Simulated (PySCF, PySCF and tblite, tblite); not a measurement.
**C₄H₉NSe: a path driven as rotation about a bond, and NMR exchange**

Aim: the barrier and rate of rotation about a bond in C₄H₉NSe (`CCN(C)C=[Se]`), and what it does to NMR lines.

Computed with tblite 0.8.0 (tight binding) and PySCF 2.14.0 (DFT, with response routines of our own); each step states its level. Atoms count from 0 throughout.

## Step 1: The starting structure

15 atoms, charge 0, multiplicity 1; geometry from: force field or distance geometry start.

Bonds of the start (Å): C0–C1 1.51, C0–H6 1.10, C0–H7 1.10, C0–H8 1.12, C1–H10 1.09, C1–H9 1.12, C1–N2 1.43, C3–H11 1.11, C3–H12 1.13, C3–H13 1.12, C4–H14 1.08, C4–Se5 1.95, N2–C3 1.42, N2–C4 1.44.

## Step 2: GFN2-xTB relaxation, start minimum

The job: settings as JSON, then the geometry in Å.

```
{"job": {"xc": "GFN2-xTB", "basis": "xTB", "kind": "relax"}, "charge": 0, "multiplicity": 1}
C      1.743400    -0.419500     0.305100
C      0.701000    -0.018200    -0.710800
N     -0.611000     0.177000    -0.169900
C     -1.371400    -0.914800     0.318400
C     -1.174500     1.501500    -0.141700
Se    -0.031400     2.958700     0.461300
H      2.077800    -1.448100     0.098900
H      1.416800    -0.315700     1.350500
H      2.637100     0.241500     0.188000
H      1.032700     0.972300    -1.105600
H      0.666900    -0.758800    -1.514100
H     -0.778700    -1.765600     0.722800
H     -2.076400    -0.547400     1.123600
H     -2.043100    -1.319000    -0.483200
H     -2.193700     1.664100    -0.465200
```

On the command line:

```console
$ OMP_NUM_THREADS=1 python ens_run.py task.json out
```

One launch serves the whole session.

Output:

```text
step      E/eV     max force
  0    -522.56916    3.726
  1    -523.01557    2.114
  2    -523.17175    1.252
  3    -523.25192    0.997
  4    -523.29401    0.678
  5    -523.32959    0.717
  6    -523.35443    0.666
  7    -523.39346    0.756
  8    -523.43070    0.829
  9    -523.47553    0.702
 10    -523.51948    0.616
 11    -523.56401    0.520
 12    -523.60122    0.532
 13    -523.63584    0.461
 14    -523.66768    0.579
 15    -523.69735    0.489
 16    -523.71994    0.307
 17    -523.72892    0.643
 18    -523.74004    0.197
 19    -523.74529    0.186
 20    -523.75510    0.153
 21    -523.75929    0.146
 22    -523.76375    0.124
 23    -523.76609    0.121
 24    -523.76820    0.099
 25    -523.76996    0.096
 26    -523.77124    0.081
 27    -523.77215    0.064
 28    -523.77310    0.077
 29    -523.77419    0.102
 30    -523.77511    0.092
 31    -523.77570    0.061
 32    -523.77613    0.057
 33    -523.77664    0.066
 34    -523.77736    0.082
 35    -523.77818    0.079
 36    -523.77901    0.076
 37    -523.78003    0.096
 38    -523.78151    0.126
 39    -523.78371    0.157
 40    -523.78708    0.203
 41    -523.79240    0.236
 42    -523.80071    0.247
 43    -523.81233    0.251
 44    -523.82059    0.355
 45    -523.80016    0.770
 46    -523.83382    0.294
 47    -523.83674    0.160
 48    -523.84210    0.150
 49    -523.84848    0.219
 50    -523.85360    0.175
 51    -523.85869    0.137
 52    -523.86068    0.140
 53    -523.86290    0.143
 54    -523.86448    0.083
 55    -523.86566    0.075
 56    -523.86621    0.064
 57    -523.86685    0.064
 58    -523.86724    0.057
 59    -523.86765    0.047
 60    -523.86809    0.052
 61    -523.86854    0.050
 62    -523.86886    0.043
 63    -523.86910    0.038
 64    -523.86932    0.033
 65    -523.86956    0.040
 66    -523.86975    0.032
 67    -523.86988    0.030
 68    -523.86996    0.026
 69    -523.87007    0.025
 70    -523.87023    0.037
 71    -523.87051    0.056
 72    -523.87089    0.065
 73    -523.87133    0.061
 74    -523.87181    0.056
 75    -523.87239    0.087
 76    -523.87311    0.110
 77    -523.87389    0.105
 78    -523.87460    0.078
 79    -523.87523    0.058
 80    -523.87577    0.062
 81    -523.87623    0.066
 82    -523.87664    0.053
 83    -523.87704    0.050
 84    -523.87748    0.058
 85    -523.87798    0.057
 86    -523.87844    0.050
 87    -523.87877    0.039
 88    -523.87899    0.039
 89    -523.87923    0.032
 90    -523.87950    0.028
 91    -523.87964    0.022
 92    -523.87977    0.026
 93    -523.87989    0.026
 94    -523.88000    0.027
 95    -523.88009    0.024
 96    -523.88016    0.024
 97    -523.88024    0.027
 98    -523.88032    0.023
 99    -523.88038    0.020
100    -523.88044    0.021
101    -523.88051    0.026
102    -523.88060    0.028
103    -523.88072    0.028
104    -523.88083    0.024
105    -523.88089    0.020
106    -523.88095    0.018
107    -523.88102    0.022
108    -523.88111    0.020
109    -523.88117    0.016
110    -523.88121    0.014
111    -523.88124    0.012
112    -523.88128    0.016
113    -523.88132    0.014
114    -523.88136    0.017
115    -523.88141    0.020
116    -523.88147    0.024
117    -523.88156    0.027
118    -523.88169    0.029
119    -523.88184    0.034
120    -523.88198    0.033
121    -523.88214    0.031
122    -523.88236    0.034
123    -523.88266    0.036
124    -523.88293    0.032
125    -523.88310    0.029
126    -523.88318    0.024
127    -523.88326    0.033
128    -523.88334    0.020
129    -523.88343    0.014
130    -523.88346    0.015
131    -523.88348    0.013
132    -523.88350    0.010
133    -523.88351    0.006
134    -523.88351    0.006
135    -523.88352    0.005
136    -523.88352    0.002
```

Relaxing gained 1.314 eV and moved the atoms by 0.60 Å on average (rms).

## Step 3: Relaxed scan, rotation

The job: settings as JSON, then the geometry in Å.

```
{"job": {"xc": "GFN2-xTB", "basis": "xTB", "coordinate": [["t", [0, 1, 2, 3], 0.16666666666666666], ["t", [0, 1, 2, 4], 0.16666666666666666], ["t", [9, 1, 2, 3], 0.16666666666666666], ["t", [9, 1, 2, 4], 0.16666666666666666], ["t", [10, 1, 2, 3], 0.16666666666666666], ["t", [10, 1, 2, 4], 0.16666666666666666]], "kind": "drive"}, "charge": 0, "multiplicity": 1}
C      1.747879    -0.275924     0.349362
C      0.698110    -0.000802    -0.721906
N     -0.612725     0.211374    -0.144982
C     -1.434065    -0.958471     0.032184
C     -1.006094     1.408742     0.256251
Se    -0.092594     2.934325     0.149144
H      1.502851    -1.169314     0.919656
H      1.808387     0.569965     1.029813
H      2.719022    -0.415163    -0.116163
H      0.973518     0.902851    -1.272152
H      0.633454    -0.837676    -1.421433
H     -0.909733    -1.699611     0.639571
H     -2.366139    -0.695482     0.527945
H     -1.664066    -1.406171    -0.938247
H     -2.002218     1.439347     0.689046
```

Output:

```text
point  coordinate     E/eV
  0     14.200     -523.86812
  1     29.300     -523.84933
  2     44.200     -523.82765
  3     59.300     -523.80675
  4     74.300     -523.78840
  5     89.400     -523.77863
  6    104.600     -523.78534
  7    119.700     -523.80531
```

The highest point is number 5, 2.1 kcal/mol above the first.

## Step 4: Nudged elastic band, leg 1

The job, as its differences from that of step 3:

```diff
@@ -1,2 +1,2 @@
-{"job": {"xc": "GFN2-xTB", "basis": "xTB", "coordinate": [["t", [0, 1, 2, 3], 0.16666666666666666], ["t", [0, 1, 2, 4], 0.16666666666666666], ["t", [9, 1, 2, 3], 0.16666666666666666], ["t", [9, 1, 2, 4], 0.16666666666666666], ["t", [10, 1, 2, 3], 0.16666666666666666], ["t", [10, 1, 2, 4], 0.16666666666666666]], "kind": "drive"}, "charge": 0, "multiplicity": 1}
+{"job": {"xc": "GFN2-xTB", "basis": "xTB", "kind": "neb"}, "charge": 0, "multiplicity": 1}
 C      1.747879    -0.275924     0.349362
```

Output:

```text
image   E - E0 / eV
  0       0.0000
  1       0.0401
  2       0.0719
  3       0.1038
  4       0.0898
  5       0.0364
  6       0.0000
```

The highest point is number 3, 2.4 kcal/mol above the first.

## Step 5: Saddle search, leg 1

The job: settings as JSON, then the geometry in Å.

```
{"job": {"xc": "GFN2-xTB", "basis": "xTB", "kind": "saddle"}, "charge": 0, "multiplicity": 1}
C      1.630333    -0.810001     0.059916
C      0.831025     0.403933    -0.375685
N     -0.582369     0.369514    -0.028969
C     -1.165807    -0.822756     0.530829
C     -1.320723     1.436904    -0.281409
Se    -0.755441     2.964275    -1.006829
H      1.207210    -1.729134    -0.335734
H      1.695098    -0.882549     1.142460
H      2.640103    -0.712410    -0.331678
H      1.254011     1.311486     0.071624
H      0.909985     0.523667    -1.463308
H     -0.626874    -1.122261     1.429869
H     -2.204438    -0.630592     0.794765
H     -1.141719    -1.646792    -0.186777
H     -2.370392     1.346716    -0.019072
```

Output:

```text
step      E/eV     max force
  0    -523.77967   0.0359
  1    -523.78157   0.0955
  2    -523.78172   0.0274
  3    -523.78241   0.0459
  4    -523.78198   0.0461
  5    -523.78121   0.0960
  6    -523.78207   0.0127
  7    -523.78197   0.0095
  8    -523.78197   0.0041
lowest wavenumbers (cm-1): -65.9 117.1 163.8 175.4 287.1 326.1
```

Point group Cs; 1 imaginary mode, 66i cm⁻¹, carried by C1, C0, H9, H10. Steps downhill from it reached both ends.

## Step 6: Shieldings, start: PBE0/pcSseg-1

The job: settings as JSON, then the geometry in Å.

```
{"job": {"kind": "nmr", "xc": "PBE0", "basis": "pcSseg-1", "pop": false}, "charge": 0, "multiplicity": 1}
C      1.747879    -0.275924     0.349362
C      0.698110    -0.000802    -0.721906
N     -0.612725     0.211374    -0.144982
C     -1.434065    -0.958471     0.032184
C     -1.006094     1.408742     0.256251
Se    -0.092594     2.934325     0.149144
H      1.502851    -1.169314     0.919656
H      1.808387     0.569965     1.029813
H      2.719022    -0.415163    -0.116163
H      0.973518     0.902851    -1.272152
H      0.633454    -0.837676    -1.421433
H     -0.909733    -1.699611     0.639571
H     -2.366139    -0.695482     0.527945
H     -1.664066    -1.406171    -0.938247
H     -2.002218     1.439347     0.689046
```

Output:

```text
coarse grid: 55424 points
cycle   1  E = -2613.2601139081  dE = -3.166e-01  |g| = 7.089e-01  |ddm| = 3.454e+00
cycle   2  E = -2613.1658325190  dE =  9.428e-02  |g| = 7.420e-01  |ddm| = 1.429e+00
cycle   3  E = -2613.2719618838  dE = -1.061e-01  |g| = 4.345e-01  |ddm| = 1.285e+00
cycle   4  E = -2613.3177018980  dE = -4.574e-02  |g| = 5.290e-02  |ddm| = 4.588e-01
cycle   5  E = -2613.3181099420  dE = -4.080e-04  |g| = 2.072e-02  |ddm| = 5.480e-02
cycle   6  E = -2613.3182155663  dE = -1.056e-04  |g| = 6.285e-03  |ddm| = 2.304e-02
cycle   7  E = -2613.3182223895  dE = -6.823e-06  |g| = 2.408e-03  |ddm| = 5.731e-03
final grid: 117248 points
cycle   8  E = -2613.3182604857  dE =  3.046e-06  |g| = 4.148e-03  |ddm| = 7.241e-03
cycle   9  E = -2613.3182483503  dE =  1.214e-05  |g| = 7.793e-03  |ddm| = 1.261e-02
cycle  10  E = -2613.3182651176  dE = -1.677e-05  |g| = 9.527e-04  |ddm| = 8.667e-03
cycle  11  E = -2613.3182653020  dE = -1.845e-07  |g| = 1.440e-04  |ddm| = 8.015e-04
cycle  12  E = -2613.3182653074  dE = -5.328e-09  |g| = 2.046e-05  |ddm| = 1.553e-04
cycle  13  E = -2613.3182653075  dE = -9.459e-11  |g| = 3.268e-06  |ddm| = 1.860e-05
converged SCF energy = -2613.3182653075

GIAO shielding tensors (ppm)
atom      isotropic    diamagn.    paramagn.     s11        s22        s33       span
  0 C      176.732     247.780     -71.047    155.832    185.117    189.249     33.416
  1 C      140.117     247.512    -107.395    112.782    138.739    168.831     56.048
  2 N       82.653     331.881    -249.227    -72.483    135.589    184.854    257.337
  3 C      142.299     246.539    -104.240    109.352    131.459    186.085     76.732
  4 C      -22.446     252.659    -275.106   -186.960     10.577    109.044    296.004
  5 Se    1015.189    3000.264   -1985.076    108.566    939.476   1997.525   1888.959
  6 H       30.781      30.767       0.013     25.770     29.637     36.934     11.165
  7 H       29.659      30.041      -0.382     23.370     31.367     34.239     10.868
  8 H       30.977      28.911       2.066     26.618     27.464     38.849     12.230
  9 H       26.351      30.345      -3.994     21.374     28.088     29.591      8.217
 10 H       28.991      31.719      -2.729     24.039     28.424     34.509     10.470
 11 H       28.286      30.545      -2.259     23.583     27.173     34.101     10.518
 12 H       28.466      30.163      -1.697     24.728     27.378     33.293      8.565
 13 H       28.555      29.519      -0.964     24.567     26.022     35.077     10.510
 14 H       21.870      30.184      -8.314     16.774     17.512     31.325     14.552
```

Wall time 20 s (1 thread of Arm Neoverse V1, shared host); peak memory 0.84 GiB.

In short: HOMO -5.55 eV, LUMO -0.83 eV; dipole 5.13 D.

## Step 7: Shieldings, saddle of leg 1: PBE0/pcSseg-1

The job: settings as JSON, then the geometry in Å.

```
{"job": {"kind": "nmr", "xc": "PBE0", "basis": "pcSseg-1", "pop": false}, "charge": 0, "multiplicity": 1}
C      1.618916    -0.835954    -0.000415
C      0.833271     0.413233    -0.354062
N     -0.584483     0.368711    -0.028543
C     -1.155100    -0.800110     0.590282
C     -1.327492     1.424330    -0.314421
Se    -0.762460     2.934438    -1.075448
H      1.249080    -1.708000    -0.533500
H      1.597604    -1.035613     1.067808
H      2.654446    -0.679610    -0.291423
H      1.264066     1.280407     0.161696
H      0.919363     0.613006    -1.429333
H     -0.680654    -0.997881     1.553379
H     -2.219036    -0.640571     0.754719
H     -1.030063    -1.675924    -0.049333
H     -2.377457     1.339539    -0.051408
```

Output:

```text
coarse grid: 55424 points
cycle   1  E = -2613.2561283010  dE = -3.122e-01  |g| = 7.059e-01  |ddm| = 3.468e+00
cycle   2  E = -2613.1650402944  dE =  9.109e-02  |g| = 7.355e-01  |ddm| = 1.426e+00
cycle   3  E = -2613.2679314949  dE = -1.029e-01  |g| = 4.328e-01  |ddm| = 1.274e+00
cycle   4  E = -2613.3132221135  dE = -4.529e-02  |g| = 4.839e-02  |ddm| = 4.526e-01
cycle   5  E = -2613.3135466948  dE = -3.246e-04  |g| = 1.817e-02  |ddm| = 4.920e-02
cycle   6  E = -2613.3136289331  dE = -8.224e-05  |g| = 5.570e-03  |ddm| = 2.161e-02
cycle   7  E = -2613.3136341917  dE = -5.259e-06  |g| = 2.345e-03  |ddm| = 5.054e-03
final grid: 117248 points
cycle   8  E = -2613.3136726308  dE =  3.057e-06  |g| = 4.126e-03  |ddm| = 6.893e-03
cycle   9  E = -2613.3136607233  dE =  1.191e-05  |g| = 7.750e-03  |ddm| = 1.253e-02
cycle  10  E = -2613.3136771937  dE = -1.647e-05  |g| = 8.843e-04  |ddm| = 8.547e-03
cycle  11  E = -2613.3136773526  dE = -1.589e-07  |g| = 1.294e-04  |ddm| = 7.295e-04
cycle  12  E = -2613.3136773571  dE = -4.474e-09  |g| = 1.738e-05  |ddm| = 1.458e-04
cycle  13  E = -2613.3136773571  dE = -6.594e-11  |g| = 2.788e-06  |ddm| = 1.453e-05
converged SCF energy = -2613.3136773571

GIAO shielding tensors (ppm)
atom      isotropic    diamagn.    paramagn.     s11        s22        s33       span
  0 C      174.181     248.494     -74.313    165.155    173.959    183.430     18.275
  1 C      137.172     245.385    -108.213    127.931    129.313    154.271     26.340
  2 N       86.652     331.377    -244.726    -79.863    160.225    179.593    259.456
  3 C      144.469     246.833    -102.363    119.169    131.777    182.461     63.292
  4 C      -23.168     251.708    -274.875   -183.395      7.011    106.880    290.275
  5 Se     919.000    3000.195   -2081.195    -63.873    811.356   2009.517   2073.390
  6 H       30.259      30.714      -0.455     25.877     28.658     36.243     10.366
  7 H       30.258      30.714      -0.456     25.874     28.662     36.238     10.364
  8 H       30.184      28.268       1.916     25.225     27.956     37.370     12.145
  9 H       27.810      30.560      -2.750     21.410     30.119     31.901     10.491
 10 H       27.793      30.561      -2.768     21.370     30.156     31.852     10.482
 11 H       28.326      30.577      -2.251     23.754     26.999     34.225     10.471
 12 H       28.437      30.321      -1.884     24.728     27.785     32.798      8.070
 13 H       28.324      30.576      -2.252     23.753     26.997     34.223     10.470
 14 H       21.733      29.712      -7.979     17.180     17.212     30.807     13.626
```

Wall time 20 s (1 thread of Arm Neoverse V1, shared host); peak memory 0.74 GiB.

Key values: HOMO -5.45 eV, LUMO -0.72 eV; dipole 5.36 D.

## Step 8: The path in numbers

The job: settings as JSON, then the geometry in Å.

```
{"job": {"smiles": "CCN(C)C=[Se]", "charge": 0, "mult": 1, "motion": "rotation", "what": "single bond", "atoms": [1, 2], "drives": [{"terms": [["t", [0, 1, 2, 3], 0.16666666666666666], ["t", [0, 1, 2, 4], 0.16666666666666666], ["t", [9, 1, 2, 3], 0.16666666666666666], ["t", [9, 1, 2, 4], 0.16666666666666666], ["t", [10, 1, 2, 3], 0.16666666666666666], ["t", [10, 1, 2, 4], 0.16666666666666666]], "by": 120, "n": 8}], "study": "path", "level": {"kind": "nmr", "xc": "PBE0", "basis": "pcSseg-1"}, "fields": [200, 270, 900], "first": 4, "seed": 297, "kind": "path"}, "charge": 0, "multiplicity": 1}
C      1.747879    -0.275924     0.349362
C      0.698110    -0.000802    -0.721906
N     -0.612725     0.211374    -0.144982
C     -1.434065    -0.958471     0.032184
C     -1.006094     1.408742     0.256251
Se    -0.092594     2.934325     0.149144
H      1.502851    -1.169314     0.919656
H      1.808387     0.569965     1.029813
H      2.719022    -0.415163    -0.116163
H      0.973518     0.902851    -1.272152
H      0.633454    -0.837676    -1.421433
H     -0.909733    -1.699611     0.639571
H     -2.366139    -0.695482     0.527945
H     -1.664066    -1.406171    -0.938247
H     -2.002218     1.439347     0.689046
```

Output:

```text
stationary points (kcal/mol above the start)
  n  kind          group   xTB      DFT    lowest mode
  0  minimum      C1       0.00     0.00      73.5
  1  saddle       Cs       2.34     3.05     -65.9
  2  minimum      C1       0.00     0.00      73.8

GFN2-xTB energies: T/K, barrier G, reaction G (kcal/mol), k forward, k back (1/s)
 150.00     2.54     0.01   6.24e+08   6.41e+08
 200.00     2.65     0.01   5.24e+09   5.35e+09
 250.00     2.79     0.01   1.91e+10   1.95e+10
 298.15     2.92     0.01   4.47e+10   4.53e+10
 350.00     3.08     0.01   8.67e+10   8.77e+10
 400.00     3.25     0.01    1.4e+11   1.42e+11
 500.00     3.59     0.01    2.8e+11   2.82e+11

PBE0/pcSseg-1 + D3(BJ) energies: T/K, barrier G, reaction G (kcal/mol), k forward, k back (1/s)
 150.00     3.25     0.01   5.74e+07   5.89e+07
 200.00     3.37     0.01   8.75e+08   8.93e+08
 250.00     3.50     0.01   4.57e+09   4.65e+09
 298.15     3.63     0.01   1.35e+10   1.36e+10
 350.00     3.79     0.01   3.12e+10   3.15e+10
 400.00     3.96     0.01   5.74e+10    5.8e+10
 500.00     4.31     0.01   1.37e+11   1.38e+11
```

Barriers by level (kcal/mol; entropies in cal/(mol K)). Zero-point and thermal terms come from xTB in every row. ΔG‡ leaves symmetry out; the rate counts one path; effective ΔG‡, where given, is the barrier that would give that rate by Eyring's equation alone:

| level | ΔE‡ | with zero-point | ΔH‡ | ΔS‡ | ΔG‡ (298 K) | ΔE of reaction | k at 298 K (1/s) | effective ΔG‡ |
| --- | --- | --- | --- | --- | --- | --- | --- | --- |
| GFN2-xTB | 2.34 | 2.35 | 1.80 | -3.8 | 2.92 | 0.00 | 4.5e+10 | 2.92 |
| PBE0/pcSseg-1 + D3(BJ) | 3.05 | 3.06 | 2.51 | -3.8 | 3.63 | 0.00 | 1.4e+10 | 3.63 |

Sites that the driver pairs across this motion, and where their lines would merge (no couplings; faster rotations or exchange between molecules can average them sooner):

| nucleus | sites: shielding (ppm) | proton frequency (MHz) | spread (Hz) | coalescence (K) | lines at 298 K |
| --- | --- | --- | --- | --- | --- |
| ¹H | H9: 26.35; H10: 28.99 | 200 | 528 | 75 | 1 |
| ¹H | H9: 26.35; H10: 28.99 | 270 | 713 | 76 | 1 |
| ¹H | H9: 26.35; H10: 28.99 | 900 | 2376 | 80 | 1 |

## Step 9: Summary of results

```
                        quantity                              value
barrier (PBE0/pcSseg-1 + D3(BJ))   ΔE‡ 3.0, ΔG‡(298 K) 3.6 kcal/mol
              barrier (GFN2-xTB)                   ΔE‡ 2.3 kcal/mol
                   rate at 298 K                        1.4e+10 s⁻¹
                 end of the path  the start, renumbered or mirrored
            coalescence of ¹H H9                    80 K at 900 MHz
```

In words: The barrier is 3.0 kcal/mol at the DFT level (xTB: 2.3); with thermal terms and the count of paths the DFT value gives a rate of 1.4e+10 s⁻¹ at 298 K. An error of 1.4 kcal/mol changes that rate tenfold. The ¹H lines of H9 and its partners, 2376 Hz apart at 900 MHz, merge at 80 K, so by this path alone the exchange at 298 K is fast for them; other paths were not followed.
